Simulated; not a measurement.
# Lu2Au: from a guess to a relaxed structure

The task: take a trial cell of Lu2Au to zero force and stress.

Program: an electronic-structure code. Level of theory: DFT PBE, scalar-relativistic, plane waves, PAW. These are calculated values, not measurements.

**1. The structure to begin with**

It takes space group Fm-3m (No. 225, cubic). The conventional cell has a = 6.614 Å, b = 6.614 Å, c = 6.614 Å, α = 90.00°, β = 90.00°, γ = 90.00°. Lu (site symmetry -43m) is surrounded by 4 Au at 2.86 Å. Around Au (site symmetry m-3m) lie 8 Lu at 2.86 Å.

Coordinates:

```
Lu Au
1.0
     0.00000    3.30713    3.30713
     3.30713    0.00000    3.30713
     3.30713    3.30713    0.00000
Lu Au
2 1
Direct
  0.25000 0.25000 0.25000
  0.75000 0.75000 0.75000
  0.00000 0.00000 0.00000
```

The cell is invented: species swapped into a database cell of Na2S (Fm-3m, No. 225), with Lu on the Na sites and Au on the S sites. Its size is a rough estimate.

**2. Probe: one point on a coarse mesh**

File input.yaml:

```yaml
crystal:
  lattice:
    - [0.0, 3.30713339, 3.30713339]
    - [3.30713339, 0.0, 3.30713339]
    - [3.30713339, 3.30713339, 0.0]
  atoms:
    - { symbol: Lu, position: [0.25, 0.25, 0.25] }
    - { symbol: Lu, position: [0.75, 0.75, 0.75] }
    - { symbol: Au, position: [0.0, 0.0, 0.0] }
basis:
  ecutwfc: 420
kpoints:
  mp_grid: { grid: [4, 4, 4] }
hamiltonian:
  xc: pbe
scf:
  occupations: { method: gaussian, width: 0.1 }
  lower_state_search: "off"
output:
  forces: true
  stress: true
  eigenvalues: true
```

Started as:

```console
> dft run input.yaml --threads 1 --pin off --max-ram 2560MiB --backend cpu --events-out ev --progress --plain --runs-dir out
```

Standard output (excerpt; [...] marks lines left out):

```text
Warning: RAYON_NUM_THREADS=1 ignored (pool sized by the plan → 1); use --threads N
[...]
Pseudopotentials: kind: paw
Pseudopotential: Lu, paw, valence charge 25, recommended cutoff 420 eV (normal), Lu.paw
Pseudopotential: Au, paw, valence charge 19, recommended cutoff 420 eV (normal), Au.paw
Functional definition: PBE
[...]
Crystal: 3 atoms, lattice volume = 72.341 Å³
Basis set: ecut = 420 eV, 1411 PW (Γ), exchange–correlation on 64×64×64 points (8 copies of the dense FFT grid, shifted against one another)
Bands: 42, of which v1, the nominal top of the filled ones, is band 35 counted from 1 (34 counted from 0)
Symmetry: 48 space group operations
Space group: Fm-3m (ITA 225), of the structure as read, at distance tolerance 4.2e-5 Å
k-points: 8 of 64
[...]
SCF iter   1: F=—  HF=-42615.362499 eV  |F-HF|=—  |Δ(HF+E_count)|=         —  Δρ=1.62e-3  dr2=2.24e-3  ethr=1.77e-3  ⟨swp⟩=5.6  Hψ=1515  notcnv=0
[...]
SCF iter   7: F=-42615.361186 eV  HF=-42615.361186 eV  |F-HF|=7.29e-9  |Δ(HF+E_count)|=   1.13e-7  Δρ=4.49e-6  dr2=2.05e-8  ethr=1.45e-10  ⟨swp⟩=11.2  Hψ=2517  notcnv=0
[...]
SCF converged after 7 iterations
Free energy (F): -42615.361186 eV
[...]
E sigma→0 (E₀):  -42615.355889 eV
Entropy (-TS):   -0.010595 eV (-3.532 meV/atom)
Fermi energy:    16.289540 eV
[...]
--- Forces (eV/Å), atoms counted from 1 ---
  atom   1  Lu     0.00000000    -0.00000000    -0.00000000
  atom   2  Lu     0.00000000    -0.00000000    -0.00000000
  atom   3  Au    -0.00000000     0.00000000     0.00000000
[...]
--- Stress (GPa, compression-positive) ---
       10.713757      -0.000000      -0.000000
        0.000000      10.713757       0.000000
       -0.000000      -0.000000      10.713757
  P = ⅓ Tr σ = 10.7138 GPa (107.138 kbar)
--- Band table (eV; the first three rows and the last of 8) ---
[...]
```

Run time: 1.8 s. Hardware: 1 thread of Arm Neoverse V2, shared host; peak memory 0.32 GiB.

From the probe: pressure 10.7 GPa, largest force 0.00 eV/Å, gap on this mesh none (metal). A cheap, loose relaxation comes first.

**3. Coarse relaxation**

input.yaml: that of step 2 with these lines changed.

```diff
@@ -22 +22,6 @@
   eigenvalues: true
+relax:
+  adjacent_minimum: "off"
+  f_tol: 0.04
+  max_steps: 70
+  cell: { stress_tol: 0.4 }
```

Started as:

```console
> dft run input.yaml --threads 1 --pin off --max-ram 2560MiB --backend cpu --events-out ev --progress --plain --runs-dir out
```

Standard output:

```text
Warning: RAYON_NUM_THREADS=1 ignored (pool sized by the plan → 1); use --threads N
Engine: dft, aarch64-unknown-linux-gnu
Pseudopotentials: kind: paw
Pseudopotential: Lu, paw, valence charge 25, recommended cutoff 420 eV (normal), Lu.paw
Pseudopotential: Au, paw, valence charge 19, recommended cutoff 420 eV (normal), Au.paw
Functional definition: PBE
  parameter kappa = 0.804
  parameter beta = 0.06672455060314922
  exchange = pbe_x(kappa = kappa, mu = beta*pi^2/3)
  correlation = pbe_c(beta = beta)
Crystal: 3 atoms, lattice volume = 72.341 Å³
Basis set: ecut = 420 eV, 1411 PW (Γ), exchange–correlation on 64×64×64 points (8 copies of the dense FFT grid, shifted against one another)
Bands: 42, of which v1, the nominal top of the filled ones, is band 35 counted from 1 (34 counted from 0)
Symmetry: 48 space group operations
Space group: Fm-3m (ITA 225), of the structure as read, at distance tolerance 4.2e-5 Å
k-points: 8 of 64
Non-local potential: Lu, projectors of the file, l = 0: 3, l = 1: 2, l = 2: 2, l = 3: 3
Non-local potential: Au, projectors of the file, l = 0: 3, l = 1: 2, l = 2: 2, l = 3: 1
PAW form: soft (Blöchl's): semilocal exchange-correlation on the pseudo side does not see the compensation charge
PAW one-centre angular grid: Lu, 590 points (default); XC on 64 Gauss nodes
PAW one-centre angular grid: Au, 590 points (default); XC on 64 Gauss nodes
Initial density: superposition of atomic densities (neutral atoms: chi_scale 0, normalization atom), corrected by the library's trained network
Initial wavefunctions: pseudopotential atomic-orbital guess
Functional: x = pbe(κ = 0.804, μ = 0.2195149727645171), c = pbe(β = 0.06672455060314922)
SCF iter   1: F=—  HF=-42615.362499 eV  |F-HF|=—  |Δ(HF+E_count)|=         —  Δρ=1.62e-3  dr2=2.24e-3  ethr=1.77e-3  ⟨swp⟩=5.6  Hψ=1515  notcnv=0
preconditioner: auto → LDOS  [metal: Δε(μ)=0.049 eV  Ē_g=12.211 eV  σ=0.100 eV  W_gap=0.27  n_scr=26 (ndim 8)  ℏωp=33.0 eV  f_vac=0.027  D(μ)=2.15/eV (n_scr^D=14)  β→1.0]
SCF iter   2: F=—  HF=-42615.361555 eV  |F-HF|=—  |Δ(HF+E_count)|=   9.44e-4  Δρ=1.30e-3  dr2=1.36e-3  ethr=3.25e-6  ⟨swp⟩=3.4  Hψ=982  notcnv=0  defer=1
SCF iter   3: F=—  HF=-42615.361294 eV  |F-HF|=—  |Δ(HF+E_count)|=   2.61e-4  Δρ=6.12e-4  dr2=2.85e-4  ethr=1.97e-6  ⟨swp⟩=3.1  Hψ=739  notcnv=0  defer=1
SCF iter   4: F=—  HF=-42615.361199 eV  |F-HF|=—  |Δ(HF+E_count)|=   9.43e-5  Δρ=2.62e-4  dr2=6.02e-5  ethr=4.14e-7  ⟨swp⟩=3.4  Hψ=796  notcnv=0  defer=1
SCF iter   5: F=—  HF=-42615.361187 eV  |F-HF|=—  |Δ(HF+E_count)|=   1.23e-5  Δρ=5.50e-5  dr2=3.74e-6  ethr=8.72e-8  ⟨swp⟩=3.0  Hψ=769  notcnv=0  defer=1
SCF iter   6: F=—  HF=-42615.361187 eV  |F-HF|=—  |Δ(HF+E_count)|=   5.95e-7  Δρ=2.42e-5  dr2=6.76e-7  ethr=5.42e-9  ⟨swp⟩=2.2  Hψ=600  notcnv=0  defer=1
SCF iter   7: F=-42615.361186 eV  HF=-42615.361186 eV  |F-HF|=7.29e-9  |Δ(HF+E_count)|=   1.13e-7  Δρ=4.49e-6  dr2=2.05e-8  ethr=1.45e-10  ⟨swp⟩=11.2  Hψ=2517  notcnv=0
SCF 1 converged in 7 iterations: F = -42615.361186 eV  dr2 = 2.05e-8
relax step   1: F+E_penalty+E_count = -42615.36118640 eV  Δ(F+E_penalty+E_count) = +0.000e0 eV  max|allowed force component| = 3.701e-17 eV/Å  Δτ_max = 0.0000 Å  P = +10.714 GPa  Ω = 72.341 Å³  (7 SCF iters, dr2 threshold 1.00e-7 eV, accepted)
Crystal: 3 atoms, lattice volume = 83.445 Å³
Basis set: ecut = 420 eV, 1639 PW (Γ), exchange–correlation on 64×64×64 points (8 copies of the dense FFT grid, shifted against one another)
Initial density: handed on by an earlier stage of this run
Initial wavefunctions: those handed on with the density
iter 1 solved again at ethr=1.95e-3 eV; its pass at ethr=3.10e-3 eV (dr2=1.34e0 eV) is discarded
SCF iter   1: F=—  HF=-42615.966322 eV  |F-HF|=—  |Δ(HF+E_count)|=         —  Δρ=2.74e-2  dr2=1.36e0  ethr=1.95e-3  ⟨swp⟩=1.5  Hψ=2525  notcnv=0
preconditioner: auto → LDOS  [insulator: Δε(μ)=0.322 eV  Ē_g=12.009 eV  σ=0.100 eV  W_gap=0.64  n_scr=26 (ndim 8)  ℏωp=30.7 eV  f_vac=0.052  D(μ)=2.77/eV (n_scr^D=14)  ε∞_Penn≈7.5  β→1.0]
SCF iter   2: F=—  HF=-42616.016777 eV  |F-HF|=—  |Δ(HF+E_count)|=   5.05e-2  Δρ=4.46e-2  dr2=2.02e0  ethr=1.95e-3  ⟨swp⟩=4.4  Hψ=905  notcnv=0
SCF iter   3: F=—  HF=-42615.642737 eV  |F-HF|=—  |Δ(HF+E_count)|=   3.74e-1  Δρ=1.59e-2  dr2=2.03e-1  ethr=1.95e-3  ⟨swp⟩=2.8  Hψ=637  notcnv=0  defer=11
SCF iter   4: F=—  HF=-42615.622537 eV  |F-HF|=—  |Δ(HF+E_count)|=   2.02e-2  Δρ=4.62e-3  dr2=1.05e-2  ethr=2.93e-4  ⟨swp⟩=2.9  Hψ=841  notcnv=0  defer=12
SCF iter   5: F=—  HF=-42615.616910 eV  |F-HF|=—  |Δ(HF+E_count)|=   5.63e-3  Δρ=5.22e-4  dr2=3.39e-4  ethr=1.53e-5  ⟨swp⟩=3.1  Hψ=796  notcnv=0  defer=12
SCF iter   6: F=—  HF=-42615.617037 eV  |F-HF|=—  |Δ(HF+E_count)|=   1.28e-4  Δρ=6.48e-4  dr2=1.83e-4  ethr=4.92e-7  ⟨swp⟩=3.1  Hψ=871  notcnv=0  defer=13
SCF iter   7: F=—  HF=-42615.616813 eV  |F-HF|=—  |Δ(HF+E_count)|=   2.24e-4  Δρ=3.74e-4  dr2=6.98e-5  ethr=2.65e-7  ⟨swp⟩=3.0  Hψ=815  notcnv=0  defer=13
SCF iter   8: F=—  HF=-42615.616771 eV  |F-HF|=—  |Δ(HF+E_count)|=   4.20e-5  Δρ=4.27e-5  dr2=1.16e-6  ethr=1.01e-7  ⟨swp⟩=3.0  Hψ=848  notcnv=0  defer=13
SCF iter   9: F=-42615.616771 eV  HF=-42615.616771 eV  |F-HF|=4.21e-8  |Δ(HF+E_count)|=   4.38e-7  Δρ=7.77e-6  dr2=4.59e-8  ethr=4.35e-10  ⟨swp⟩=14.4  Hψ=2359  notcnv=0
SCF 2 converged in 9 iterations: F = -42615.616771 eV  dr2 = 4.59e-8
relax step   2: F+E_penalty+E_count = -42615.61677096 eV  Δ(F+E_penalty+E_count) = -2.556e-1 eV  max|allowed force component| = 5.416e-17 eV/Å  Δτ_max = 0.0000 Å  P = -1.735 GPa  Ω = 83.445 Å³  energy of the carried Pulay correction = -3.808e-3 eV  (9 SCF iters, dr2 threshold 3.00e-7 eV, accepted)
Crystal: 3 atoms, lattice volume = 81.698 Å³
iter 1 solved again at ethr=5.35e-5 eV; its pass at ethr=3.10e-3 eV (dr2=3.69e-2 eV) is discarded
SCF iter   1: F=—  HF=-42615.635870 eV  |F-HF|=—  |Δ(HF+E_count)|=         —  Δρ=4.39e-3  dr2=3.26e-2  ethr=5.35e-5  ⟨swp⟩=3.2  Hψ=2083  notcnv=0
preconditioner: auto → LDOS  [insulator: Δε(μ)=0.333 eV  Ē_g=12.033 eV  σ=0.100 eV  W_gap=0.54  n_scr=26 (ndim 8)  ℏωp=31.0 eV  f_vac=0.040  D(μ)=2.62/eV (n_scr^D=14)  ε∞_Penn≈7.6  β→1.0]
SCF iter   2: F=—  HF=-42615.637430 eV  |F-HF|=—  |Δ(HF+E_count)|=   1.56e-3  Δρ=6.52e-3  dr2=4.04e-2  ethr=4.72e-5  ⟨swp⟩=3.0  Hψ=787  notcnv=0
SCF iter   3: F=—  HF=-42615.629112 eV  |F-HF|=—  |Δ(HF+E_count)|=   8.32e-3  Δρ=2.21e-3  dr2=3.92e-3  ethr=4.72e-5  ⟨swp⟩=2.5  Hψ=627  notcnv=0
SCF iter   4: F=—  HF=-42615.628754 eV  |F-HF|=—  |Δ(HF+E_count)|=   3.58e-4  Δρ=5.70e-4  dr2=2.85e-4  ethr=5.68e-6  ⟨swp⟩=3.0  Hψ=781  notcnv=0
SCF iter   5: F=—  HF=-42615.628709 eV  |F-HF|=—  |Δ(HF+E_count)|=   4.53e-5  Δρ=2.23e-4  dr2=4.49e-5  ethr=4.13e-7  ⟨swp⟩=3.0  Hψ=837  notcnv=0
SCF iter   6: F=—  HF=-42615.628689 eV  |F-HF|=—  |Δ(HF+E_count)|=   2.04e-5  Δρ=1.86e-4  dr2=2.97e-5  ethr=6.51e-8  ⟨swp⟩=3.0  Hψ=860  notcnv=0
SCF iter   7: F=—  HF=-42615.628680 eV  |F-HF|=—  |Δ(HF+E_count)|=   8.21e-6  Δρ=2.61e-5  dr2=5.05e-7  ethr=4.30e-8  ⟨swp⟩=2.9  Hψ=732  notcnv=0
SCF iter   8: F=-42615.628680 eV  HF=-42615.628680 eV  |F-HF|=1.34e-8  |Δ(HF+E_count)|=   1.09e-7  Δρ=5.13e-6  dr2=1.40e-8  ethr=4.35e-10  ⟨swp⟩=12.6  Hψ=2301  notcnv=0
SCF 3 converged in 8 iterations: F = -42615.628680 eV  dr2 = 1.40e-8
relax step   3: F+E_penalty+E_count = -42615.62868027 eV  Δ(F+E_penalty+E_count) = -1.191e-2 eV  max|allowed force component| = 5.532e-17 eV/Å  Δτ_max = 0.0000 Å  P = -0.321 GPa  Ω = 81.698 Å³  energy of the carried Pulay correction = -3.246e-3 eV  (8 SCF iters, dr2 threshold 3.00e-7 eV, accepted)
Basis set: ecut = 420 eV, 1639 PW (Γ), exchange–correlation on 72×72×72 points (8 copies of the dense FFT grid, shifted against one another)
Initial wavefunctions: pseudopotential atomic-orbital guess (no wavefunctions were taken with the density)
iter 1 solved again at ethr=3.24e-8 eV; its pass at ethr=3.10e-3 eV (dr2=2.23e-5 eV) is discarded
SCF iter   1: F=—  HF=-42615.630595 eV  |F-HF|=—  |Δ(HF+E_count)|=         —  Δρ=5.86e-4  dr2=1.21e-5  ethr=3.24e-8  ⟨swp⟩=4.5  Hψ=2800  notcnv=0
preconditioner: auto → LDOS  [insulator: Δε(μ)=0.341 eV  Ē_g=12.031 eV  σ=0.100 eV  W_gap=0.58  n_scr=26 (ndim 8)  ℏωp=31.0 eV  f_vac=0.041  D(μ)=2.65/eV (n_scr^D=14)  ε∞_Penn≈7.6  β→1.0]
SCF iter   2: F=—  HF=-42615.632610 eV  |F-HF|=—  |Δ(HF+E_count)|=   2.01e-3  Δρ=1.83e-4  dr2=1.72e-5  ethr=1.76e-8  ⟨swp⟩=3.1  Hψ=778  notcnv=0
SCF iter   3: F=—  HF=-42615.632571 eV  |F-HF|=—  |Δ(HF+E_count)|=   3.86e-5  Δρ=7.59e-5  dr2=3.61e-6  ethr=1.76e-8  ⟨swp⟩=3.0  Hψ=783  notcnv=0
SCF iter   4: F=—  HF=-42615.632574 eV  |F-HF|=—  |Δ(HF+E_count)|=   2.64e-6  Δρ=1.10e-5  dr2=1.55e-7  ethr=5.23e-9  ⟨swp⟩=2.9  Hψ=677  notcnv=0
SCF iter   5: F=—  HF=-42615.632574 eV  |F-HF|=—  |Δ(HF+E_count)|=   1.49e-7  Δρ=1.15e-5  dr2=1.33e-7  ethr=2.24e-10  ⟨swp⟩=2.4  Hψ=617  notcnv=0
SCF iter   6: F=—  HF=-42615.632574 eV  |F-HF|=—  |Δ(HF+E_count)|=   2.81e-8  Δρ=2.06e-6  dr2=6.39e-9  ethr=1.93e-10  ⟨swp⟩=2.0  Hψ=597  notcnv=0
SCF iter   7: F=-42615.632574 eV  HF=-42615.632574 eV  |F-HF|=1.02e-10  |Δ(HF+E_count)|=  1.60e-10  Δρ=4.30e-7  dr2=3.04e-10  ethr=2.78e-12  ⟨swp⟩=7.5  Hψ=1991  notcnv=0
SCF 4 converged in 7 iterations: F = -42615.632574 eV  dr2 = 3.04e-10
relax step   4: F+E_penalty+E_count = -42615.63257407 eV  Δ(F+E_penalty+E_count) = -3.894e-3 eV  max|allowed force component| = 4.221e-17 eV/Å  Δτ_max = 0.0000 Å  P = -0.296 GPa  Ω = 81.698 Å³  stress off target by 2.96e-1 GPa  SCF on the basis re-selected at this cell (its energy is not comparable with the rows above)  (7 SCF iters)
basis re-selected at this cell: Δ(F+E_penalty+E_count) = -3.894e-3 eV, ΔP = +0.025 GPa vs the last step (what re-selecting the basis moved, of the pressure what is left beyond the Pulay correction that the steps carried, after the strain that the cell walked since its last selection, with what the two solves' SCF thresholds leave and, on support functions, any second-order correction that the steps lacked; it is no measure of the basis error at this ecutwfc). The dense FFT grid was sized anew with the basis: this SCF ran on 36×36×36 points, the steps before it on 32×32×32, so part of this shift can come from that change (see relax.cell in the input reference). This SCF's stress stands 2.96e-1 GPa from its target on what of the cell is left free (relax.cell.stress_tol is 4.00e-1 GPa) and its largest allowed force component is 4.22e-17 eV/Å (relax.f_tol is 4.00e-2 eV/Å): within both
SCF converged after 7 iterations
Free energy (F): -42615.632574 eV
Harris-Foulkes:  -42615.632574 eV  (|F-HF|=1.02e-10)
Internal energy: -42615.619278 eV  (E = F + TS)
E sigma→0 (E₀):  -42615.625926 eV
Entropy (-TS):   -0.013296 eV (-4.432 meV/atom)
Fermi energy:    14.166831 eV
--- Per-component energies (eV) ---
  E_band       = -361.406293
  E_kinetic    = 1436.437262
  E_local      = -16265.732450  (includes V_loc(G=0)·N_el)
  E_nonlocal   = 1222.806324
  E_hartree    = 6844.885145
  E_xc         = -664.478316
  E_vxc        = -791.929974  (∫ρ·V_xc dr)
  E_paw        = -24452.416194  (= ΣΔE_a)
  E_vpaw       = 347.239733  (= ΣTr[D̂ρ^β])
  E_aug_tail   = 0.001434  (compensation charges beyond the density's cutoff)
  E_ewald      = -10737.122484
  E_smearing   = -0.013296  (= −TS)
  E_closure    = -0.000000  (closes the sum)
  Σ components = -42615.632574   (vs F -42615.632574, Δ=0.00e0)
--- Forces (eV/Å), atoms counted from 1 ---
  atom   1  Lu     0.00000000     0.00000000     0.00000000
  atom   2  Lu     0.00000000     0.00000000    -0.00000000
  atom   3  Au    -0.00000000     0.00000000     0.00000000
  max |Σ_I F_I| component: 4.63e-17 eV/Å
--- Stress (GPa, compression-positive) ---
       -0.295766      -0.000000      -0.000000
       -0.000000      -0.295766      -0.000000
        0.000000       0.000000      -0.295766
  P = ⅓ Tr σ = -0.2958 GPa (-2.958 kbar)
--- Band table (eV; the first three rows and the last of 8) ---
  k-point 0: bands = ["-92.4971", "-43.8631", "-43.8631", "-43.8631", "-42.5508", "-42.5205", "-13.3215", "-13.3215", "-13.3215", "-13.1067", "-13.1067", "-13.1067", "6.8979", "8.7128", "8.7128", "8.7128", "8.7193", "8.7193", "8.7193", "8.7287", "8.7302", "8.7302", "8.7302", "8.7559", "8.7559", "8.7559", "8.7562", "8.9309", "8.9309", "9.0115", "9.0115", "9.0115", "13.1597", "13.1597", "13.1597", "14.9278", "14.9278", "17.6077", "19.2263", "19.2263", "19.2263", "20.7103"]
  k-point 1: bands = ["-92.4971", "-43.8639", "-43.8631", "-43.8631", "-42.5455", "-42.5247", "-13.2927", "-13.2911", "-13.2911", "-13.1472", "-13.1394", "-13.1394", "7.5850", "8.5784", "8.6373", "8.6373", "8.7149", "8.7149", "8.7175", "8.7219", "8.7219", "8.7248", "8.7369", "8.7429", "8.7429", "8.7487", "8.7508", "8.9854", "8.9854", "9.0755", "9.0989", "9.0989", "12.2992", "13.5942", "13.5942", "15.1470", "15.1470", "17.3203", "18.0002", "18.0002", "18.0009", "18.6092"]
  k-point 2: bands = ["-92.4971", "-43.8648", "-43.8631", "-43.8631", "-42.5355", "-42.5336", "-13.2302", "-13.2210", "-13.2184", "-13.2184", "-13.2144", "-13.2144", "8.2407", "8.5877", "8.5877", "8.6399", "8.7154", "8.7154", "8.7169", "8.7185", "8.7185", "8.7298", "8.7298", "8.7368", "8.7392", "8.7399", "8.8977", "8.9788", "8.9788", "9.2153", "9.2153", "9.3207", "11.0934", "14.1382", "14.1382", "15.8844", "15.8844", "15.9336", "16.5221", "16.5221", "16.8402", "17.4937"]
  k-point 7: bands = ["-92.4971", "-43.8642", "-43.8642", "-43.8631", "-42.5342", "-42.5342", "-13.3716", "-13.3619", "-13.2178", "-13.2178", "-13.0759", "-13.0716", "8.4446", "8.4446", "8.5791", "8.5856", "8.6208", "8.6573", "8.7025", "8.7203", "8.7203", "8.7443", "8.7443", "8.7461", "8.7610", "8.7638", "8.9751", "8.9751", "9.0522", "9.1505", "9.3407", "9.6262", "12.2188", "12.2188", "13.8847", "15.1632", "15.3454", "15.3454", "16.8579", "17.3437", "17.3437", "18.1065"]
--- Relaxed structure (3 steps of the walk, 3 accepted, 1 SCFs on fresh bases) ---
  F+E_penalty+E_count = -42615.63257407 eV   max|allowed force component| = 4.221e-17 eV/Å   (the final SCF, on the basis selected at the relaxed cell)
  cell:  # Å, volume = 81.6985 Å³
    - [2.993531069326159e-34, 3.443985643419817, 3.443985643419817]
    - [3.443985643419817, 7.897826650988165e-34, 3.443985643419817]
    - [3.443985643419817, 3.443985643419817, -9.999667614557595e-34]
  atoms:
    - { symbol: Lu, position: [0.24999999999999997, 0.24999999999999997, 0.24999999999999997] }
    - { symbol: Lu, position: [0.7499999999999999, 0.7499999999999999, 0.7499999999999999] }
    - { symbol: Au, position: [-1.1664313476672659e-33, 1.0422762211235022e-33, 5.802331198979318e-34] }
```

Wall time 9 s (1 thread of Arm Neoverse V2, shared host); peak memory 0.35 GiB.

Relaxation path:

```
step  energy from step 1 (eV/cell)  largest force component (eV/Å)  pressure (GPa)  volume (Å³)
   1                        0.0000                          0.0000           10.71        72.34
   2                       -0.2556                          0.0000           -1.73        83.45
   3                       -0.2675                          0.0000           -0.32        81.70
   4                       -0.2714                          0.0000           -0.30        81.70
```

Step 1 is the start. Step 4 repeats the geometry before it on a plane-wave basis chosen anew for that cell, so its energy need not be comparable with the rows above.

Lengths and angles in the start's conventional setting:

|  | before | after | change |
| --- | --- | --- | --- |
| a (Å) | 6.614 | 6.888 | +4.1 % |
| b (Å) | 6.614 | 6.888 | +4.1 % |
| c (Å) | 6.614 | 6.888 | +4.1 % |
| volume (Å³/atom) | 24.11 | 27.23 | +12.9 % |
| shortest distance (Å) | 2.864 | 2.983 | +4.1 % |
| space group (0.01 Å) | Fm-3m | Fm-3m | same |

The run keeps the 48 symmetry operations of the start, so it could not have lowered the symmetry.

[end of part 1 of 2]
